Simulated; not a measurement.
# C2H11NO2Si2: molecular dynamics, part 2 of 2

Aim: follow the molecule's vibrations and see whether its bonds hold. The start is relaxed first. Runs: 150 steps of 0.5 fs under a Nosé-Hoover thermostat at 1000 K; 150 steps of 0.5 fs at constant energy, with velocities drawn for 300 K. SMILES of the start: CN(C)[Si](O)(O)[SiH3].

RKS B3LYP-D4/STO-3G. The steps go on from the part before.

## (8) Run 2

150 steps of 0.5 fs at constant energy, with velocities drawn for 300 K, from the relaxed start.

Input file input.yaml:

```yaml
crystal:
  periodic: [false, false, false]
  atoms:
    - { symbol: Si, position_ang: [0.003261, -0.007703, 0.027761] }
    - { symbol: "N", position_ang: [0.083804, -0.39184, 1.762944] }
    - { symbol: C, position_ang: [-1.221657, -0.372477, 2.496052] }
    - { symbol: H, position_ang: [-2.000701, -0.829369, 1.858987] }
    - { symbol: H, position_ang: [-1.146396, -0.963946, 3.428382] }
    - { symbol: H, position_ang: [-1.560988, 0.648787, 2.777978] }
    - { symbol: C, position_ang: [1.160231, 0.229325, 2.592242] }
    - { symbol: H, position_ang: [1.254315, -0.310528, 3.553592] }
    - { symbol: H, position_ang: [2.1277, 0.155424, 2.065284] }
    - { symbol: H, position_ang: [0.982248, 1.301555, 2.830315] }
    - { symbol: Si, position_ang: [2.110698, 0.050173, -0.819574] }
    - { symbol: H, position_ang: [2.88307, -1.083201, -0.365014] }
    - { symbol: H, position_ang: [2.075235, 0.010099, -2.263091] }
    - { symbol: H, position_ang: [2.806447, 1.25269, -0.42281] }
    - { symbol: O, position_ang: [-0.732427, 1.485728, -0.361679] }
    - { symbol: H, position_ang: [-1.7266, 1.334261, -0.173916] }
    - { symbol: O, position_ang: [-1.101373, -1.163039, -0.593703] }
    - { symbol: H, position_ang: [-0.821867, -2.042338, -0.153751] }
basis:
  gaussian: { orbitals: STO-3G }
hamiltonian:
  xc: b3lyp
  dispersion: d4
md:
  timestep: 0.5
  n_steps: 150
  ensemble: nve
  temperature: 300.0
  initial_velocities: maxwell_boltzmann
  seed: 306775
```

The run is started by

```
dft run input.yaml --threads 1 --pin off --max-ram 2048MiB --backend cpu --events-out ev --progress --plain --runs-dir out
```

The log of the run, cut to the lines that bear on the results:

```text
Warning: RAYON_NUM_THREADS=1 ignored (pool sized by the plan → 1); use --threads N
[...]
Functional definition: B3LYP
[...]
777 factors; integrals over basis functions are off by at most 1.3e-5 eV
[...]
mean field -23308.85897866 eV, -856.5847681537 hartree, gradient 3.2e-5 eV, S^2 0.000000; 0 other end points of the search recorded, 0 dependent functions left out
[...]
reference -23308.85921983 eV, -856.5847770166 hartree; 37, 37 occupied and 17, 17 virtual orbitals, 777 factors
md step     0: t =     0.00 fs  T =   300.0 K  F+E_penalty+E_count = -23309.61456051 eV  E_kin = 0.620448 eV  conserved = -23308.99411252 eV  (23 SCF iters)
[...]
md step    18: t =     9.00 fs  T =   160.1 K  F+E_penalty+E_count = -23309.32291894 eV  E_kin = 0.331116 eV  conserved = -23308.99180266 eV  (26 SCF iters, 3 dispersion substeps)
[...]
md step    36: t =    18.00 fs  T =   151.7 K  F+E_penalty+E_count = -23309.30501449 eV  E_kin = 0.313639 eV  conserved = -23308.99137516 eV  (24 SCF iters, 3 dispersion substeps)
[...]
md step    54: t =    27.00 fs  T =   119.4 K  F+E_penalty+E_count = -23309.23831214 eV  E_kin = 0.247032 eV  conserved = -23308.99127988 eV  (27 SCF iters, 3 dispersion substeps)
[...]
md step    72: t =    36.00 fs  T =   133.7 K  F+E_penalty+E_count = -23309.26897547 eV  E_kin = 0.276479 eV  conserved = -23308.99249650 eV  (27 SCF iters, 3 dispersion substeps)
md step    73: t =    36.50 fs  T =   135.4 K  F+E_penalty+E_count = -23309.27232479 eV  E_kin = 0.279976 eV  conserved = -23308.99234841 eV  (27 SCF iters, 3 dispersion substeps)
```

## (9) More of the same log: dynamics from the start

The log, continued, cut to the lines that bear on the results:

```text
md step    74: t =    37.00 fs  T =   133.5 K  F+E_penalty+E_count = -23309.26812239 eV  E_kin = 0.276074 eV  conserved = -23308.99204881 eV  (27 SCF iters, 3 dispersion substeps)
[...]
md step    93: t =    46.50 fs  T =   124.4 K  F+E_penalty+E_count = -23309.24877764 eV  E_kin = 0.257283 eV  conserved = -23308.99149475 eV  (27 SCF iters, 3 dispersion substeps)
[...]
md step   112: t =    56.00 fs  T =   178.7 K  F+E_penalty+E_count = -23309.36179826 eV  E_kin = 0.369573 eV  conserved = -23308.99222551 eV  (26 SCF iters, 3 dispersion substeps)
[...]
md step   131: t =    65.50 fs  T =   126.9 K  F+E_penalty+E_count = -23309.25334835 eV  E_kin = 0.262494 eV  conserved = -23308.99085442 eV  (26 SCF iters, 3 dispersion substeps)
[...]
Atom 8 at     2.124635    -0.056421     2.024505 Å, force    -0.707878    -0.173955     0.288167 eV/Å
Atom 9 at     1.142909     1.154023     2.928921 Å, force     0.005358    -1.256697     0.065291 eV/Å
Atom 10 at     2.111072     0.086789    -0.856168 Å, force     0.670960    -0.236159    -0.839348 eV/Å
Atom 11 at     3.296811    -0.285270    -0.095497 Å, force    -0.451228    -0.111709     0.078360 eV/Å
Atom 12 at     2.084237    -0.744059    -2.065037 Å, force     0.052906     0.177972     0.506502 eV/Å
Atom 13 at     2.379984     1.417334    -1.339394 Å, force    -0.103214     0.178636     0.067147 eV/Å
Atom 14 at    -0.724813     1.453112    -0.324545 Å, force    -0.804675     0.534270    -0.613548 eV/Å
Atom 15 at    -1.725797     1.215579    -0.424245 Å, force     0.557314     0.084231     0.110735 eV/Å
Atom 16 at    -1.029178    -1.174102    -0.600503 Å, force    -0.386268    -0.610823    -0.280195 eV/Å
Atom 17 at    -0.902818    -2.039536    -0.058395 Å, force     0.124275     0.508010    -0.144298 eV/Å
Dipole moment:     0.023343    -0.227983     0.208984 e Å
```

Run time: 14 min. Hardware: 1 thread of Arm Neoverse V1, shared host; peak memory 0.15 GiB.

## (10) The trajectory

The trajectory, every 8 steps (energies from step 0):

```
time (fs)  T (K)  potential energy change (meV/atom)  total energy change (meV/atom)
      0.0    300                                 0.0                            0.00
      4.0    189                                13.0                            0.15
      8.0    136                                19.1                            0.22
     12.0    172                                14.8                            0.15
     16.0    162                                16.0                            0.11
     20.0    165                                15.6                            0.07
     24.0    126                                20.1                            0.14
     28.0    109                                22.2                            0.20
     32.0    141                                18.3                            0.13
     36.0    134                                19.2                            0.09
     40.0    136                                19.0                            0.12
     44.0    143                                18.1                            0.12
     48.0    130                                19.6                            0.15
     52.0    147                                17.7                            0.14
     56.0    179                                14.0                            0.10
     60.0    160                                16.3                            0.16
     64.0    152                                17.2                            0.14
     68.0    166                                15.4                            0.06
     72.0    133                                19.4                            0.12
     75.0    141                                18.4                            0.14
```

time (fs), T (K) and a bar:
```
      0.0        300 ##############################
      3.5        178 ###########
      6.5        176 ###########
     10.0        188 #############
     13.0        164 #########
     16.5        155 ########
     19.5        170 ##########
     23.0        103 
     26.0        147 #######
     29.5        158 ########
     32.5        122 ###
     36.0        134 #####
     39.0        129 ####
     42.5        145 ######
     45.5        135 #####
     49.0        150 #######
     52.0        147 #######
     55.5        174 ###########
     58.5        166 ##########
     62.0        191 #############
     65.0        128 ####
     68.5        160 #########
     71.5        125 ###
     75.0        141 ######
```

## (11) Snapshots as a file

Extended XYZ, with forces in eV/Å:

```xyz
18
time_fs=12.5 T=166 dE=0.2792
Si    0.001   -0.001    0.038   -0.694    0.851   -0.815
N     0.095   -0.421    1.736   -0.276    0.043    0.758
C    -1.179   -0.356    2.508   -1.058    0.257    1.256
H    -2.025   -0.846    1.956    0.507    0.410    0.185
H    -1.061   -0.906    3.497   -0.078    0.434   -0.988
H    -1.484    0.717    2.796    0.213   -1.222   -0.476
C     1.139    0.189    2.612    0.450   -1.419    0.760
H     1.177   -0.462    3.569    0.226    1.375   -1.286
H     2.129    0.173    2.111   -0.111   -0.168    0.137
H     0.914    1.240    2.852   -0.043    0.289    0.470
Si    2.057    0.054   -0.801    1.046   -0.065   -0.577
H     2.964   -0.947   -0.279   -0.172    0.050    0.195
H     2.025   -0.200   -2.224   -0.076    0.142   -0.019
H     2.666    1.346   -0.586    0.020    0.008   -0.020
O    -0.713    1.529   -0.428   -0.212   -0.903    0.789
H    -1.646    1.492    0.031    0.480    0.066   -0.358
O    -1.040   -1.190   -0.617   -0.133   -0.466    0.377
H    -0.908   -1.982    0.035   -0.088    0.320   -0.388
18
time_fs=25.0 T=151 dE=0.3101
Si   -0.030    0.037    0.020    0.417   -1.280    0.775
N     0.085   -0.446    1.765    0.062    0.357   -0.157
C    -1.183   -0.349    2.543   -0.905    0.359   -0.056
H    -2.012   -0.815    1.954    0.289    0.058    0.403
H    -1.052   -0.892    3.511   -0.320    0.317   -0.358
H    -1.495    0.724    2.750    0.221   -0.833    0.142
C     1.152    0.149    2.625    0.821    0.674    0.583
H     1.288   -0.399    3.580   -0.274   -0.478   -0.269
H     2.146    0.123    2.125   -0.431    0.187   -0.039
H     0.940    1.194    2.989    0.113   -0.251   -0.667
Si    2.047    0.060   -0.809   -0.040    0.361   -0.271
H     2.888   -0.797   -0.005    0.154   -0.116   -0.339
H     1.953   -0.305   -2.209    0.362   -0.207    0.198
H     2.565    1.405   -0.755    0.170    0.007    0.027
O    -0.680    1.510   -0.451    0.236    0.644   -0.317
H    -1.527    1.682    0.063   -0.691   -0.055    0.332
O    -0.994   -1.225   -0.633   -0.273    0.632   -0.447
H    -1.027   -1.919    0.100    0.089   -0.376    0.459
18
time_fs=37.5 T=130 dE=0.3533
Si   -0.044    0.025    0.034    0.716   -0.057    0.214
N     0.070   -0.438    1.787   -0.647    0.383   -0.036
C    -1.237   -0.344    2.569    0.793   -0.303   -0.752
H    -2.055   -0.815    2.018   -0.263   -0.114   -0.466
H    -1.167   -0.878    3.509    0.353   -0.538    0.753
H    -1.541    0.667    2.828   -0.195    0.998    0.047
C     1.199    0.128    2.634   -1.258    1.407   -2.191
H     1.293   -0.504    3.481    0.411   -0.868    1.732
H     2.115    0.109    2.032    0.318   -0.096    0.066
H     1.012    1.193    2.940    0.157   -0.543    0.132
Si    2.049    0.080   -0.828    0.879   -0.782   -0.152
H     2.953   -0.730   -0.036   -0.116    0.242    0.277
H     2.212   -0.589   -2.108   -0.422    0.407   -0.053
H     2.626    1.401   -0.901   -0.077    0.079   -0.052
O    -0.671    1.542   -0.465   -0.717   -0.102    0.706
H    -1.563    1.655    0.051    0.407   -0.060   -0.379
O    -0.976   -1.244   -0.647   -0.303   -0.222    0.727
H    -1.034   -1.889    0.162   -0.035    0.170   -0.573
18
time_fs=50.0 T=166 dE=0.2791
Si   -0.025    0.004    0.057   -0.128    0.616   -0.492
N     0.014   -0.387    1.799    0.853    0.103   -0.505
C    -1.257   -0.338    2.575    1.102   -0.396   -0.330
H    -2.037   -0.780    1.966   -0.783   -0.310   -0.331
H    -1.142   -0.917    3.492   -0.066   -0.387    0.499
H    -1.542    0.664    2.857   -0.503    1.209    0.345
C     1.191    0.100    2.593   -0.376   -0.889    0.687
H     1.370   -0.535    3.498   -0.333    0.243   -0.383
H     2.110    0.057    2.014    0.396   -0.176   -0.576
H     1.100    1.130    2.934   -0.259    0.847    0.366
Si    2.083    0.081   -0.848   -0.297    0.015    0.148
H     2.988   -0.504    0.122    0.130   -0.198   -0.415
H     2.103   -0.591   -2.142    0.136   -0.057    0.431
H     2.561    1.423   -1.082   -0.115    0.081    0.057
O    -0.684    1.559   -0.439    0.369   -1.118    0.423
H    -1.654    1.577   -0.110   -0.093   -0.150    0.066
O    -0.983   -1.247   -0.638   -0.218    0.566   -0.361
H    -1.060   -1.984    0.056    0.182    0.002    0.371
18
time_fs=62.5 T=190 dE=0.2286
Si   -0.004    0.009    0.055    0.489   -0.555   -0.582
N    -0.002   -0.328    1.775   -0.523   -0.214    0.199
C    -1.264   -0.323    2.575   -0.499    0.100    0.041
H    -2.109   -0.720    1.967    0.333   -0.024    0.069
H    -1.156   -0.984    3.475   -0.030    0.395   -0.377
H    -1.600    0.696    2.923    0.404   -0.445   -0.034
C     1.165    0.081    2.569    0.791   -1.421    1.307
H     1.276   -0.583    3.497   -0.084    0.576   -1.149
H     2.068   -0.063    1.932   -0.176    0.350    0.537
H     1.119    1.103    2.973    0.090    0.605   -0.162
Si    2.106    0.086   -0.853   -0.293   -0.625   -0.129
H     3.199   -0.459   -0.061   -0.261    0.262    0.019
H     2.084   -0.739   -2.061    0.003    0.428    0.253
H     2.363    1.462   -1.195    0.249    0.017   -0.088
O    -0.687    1.491   -0.373   -0.212    0.435   -0.209
H    -1.689    1.346   -0.271   -0.252    0.095    0.014
O    -1.008   -1.220   -0.633    0.165    0.339    0.427
H    -0.911   -1.931    0.096   -0.194   -0.317   -0.135
18
time_fs=75.0 T=141 dE=0.3317
Si    0.035   -0.011    0.033   -0.447   -0.319    0.721
N    -0.023   -0.291    1.759    1.166   -0.366    0.326
C    -1.275   -0.304    2.555   -0.768    0.514    0.613
H    -2.143   -0.680    1.930    0.786    0.519    0.502
H    -1.167   -1.001    3.436   -0.074    0.387   -0.582
H    -1.531    0.731    3.003    0.116   -1.273   -0.703
C     1.166    0.055    2.599    0.081    1.482   -0.698
H     1.192   -0.611    3.467    0.182   -0.037    0.583
H     2.125   -0.056    2.025   -0.708   -0.174    0.288
H     1.143    1.154    2.929    0.005   -1.257    0.065
Si    2.111    0.087   -0.856    0.671   -0.236   -0.839
H     3.297   -0.285   -0.096   -0.451   -0.112    0.078
H     2.084   -0.744   -2.065    0.053    0.178    0.506
H     2.380    1.417   -1.339   -0.103    0.179    0.067
O    -0.725    1.453   -0.325   -0.805    0.534   -0.614
H    -1.726    1.216   -0.424    0.557    0.084    0.111
O    -1.029   -1.174   -0.601   -0.386   -0.611   -0.280
H    -0.903   -2.039   -0.058    0.124    0.508   -0.144
```

Reading of run 2. The temperature starts at 300 K and averages 149 K in the second half, where it ranges from 118 to 191 K; a mean near half the start is what vibrations about a minimum give, since they share energy equally between motion and strain. The total energy strays from its start by at most 0.22 meV/atom, 1.3 % of the mean kinetic energy, so a step of 0.5 fs is short enough over this time. The bonding pattern survives the run.

## (12) Results

What follows sums up all 2 parts.

| quantity | value |
| --- | --- |
| relaxation of the start | 16 moves, 0.566 eV lower |
| run 1: length | 150 steps of 0.5 fs |
| run 1: temperature, first and last step | 1000 and 574 K |
| run 1: temperature, second half | mean 519 K, from 325 to 688 K |
| run 1: potential energy, second half | +65 meV/atom from this run's first step |
| run 1: largest change of the conserved energy | 0.52 meV/atom |
| run 1: bonds formed or broken | 0 |
| run 2: length | 150 steps of 0.5 fs |
| run 2: temperature, first and last step | 300 and 141 K |
| run 2: temperature, second half | mean 149 K, from 118 to 191 K |
| run 2: potential energy, second half | +18 meV/atom from this run's first step |
| run 2: largest change of the total energy | 0.22 meV/atom |
| run 2: bonds formed or broken | 0 |

**Reading.** Mean temperatures of the second halves: 519 K, 149 K. No bond formed or broke in any run. 75 fs on 18 atoms is far too short and small for converged averages. The nuclei move classically, without zero-point motion, which matters most for hydrogen. The basis is very small, so the numbers are rough.
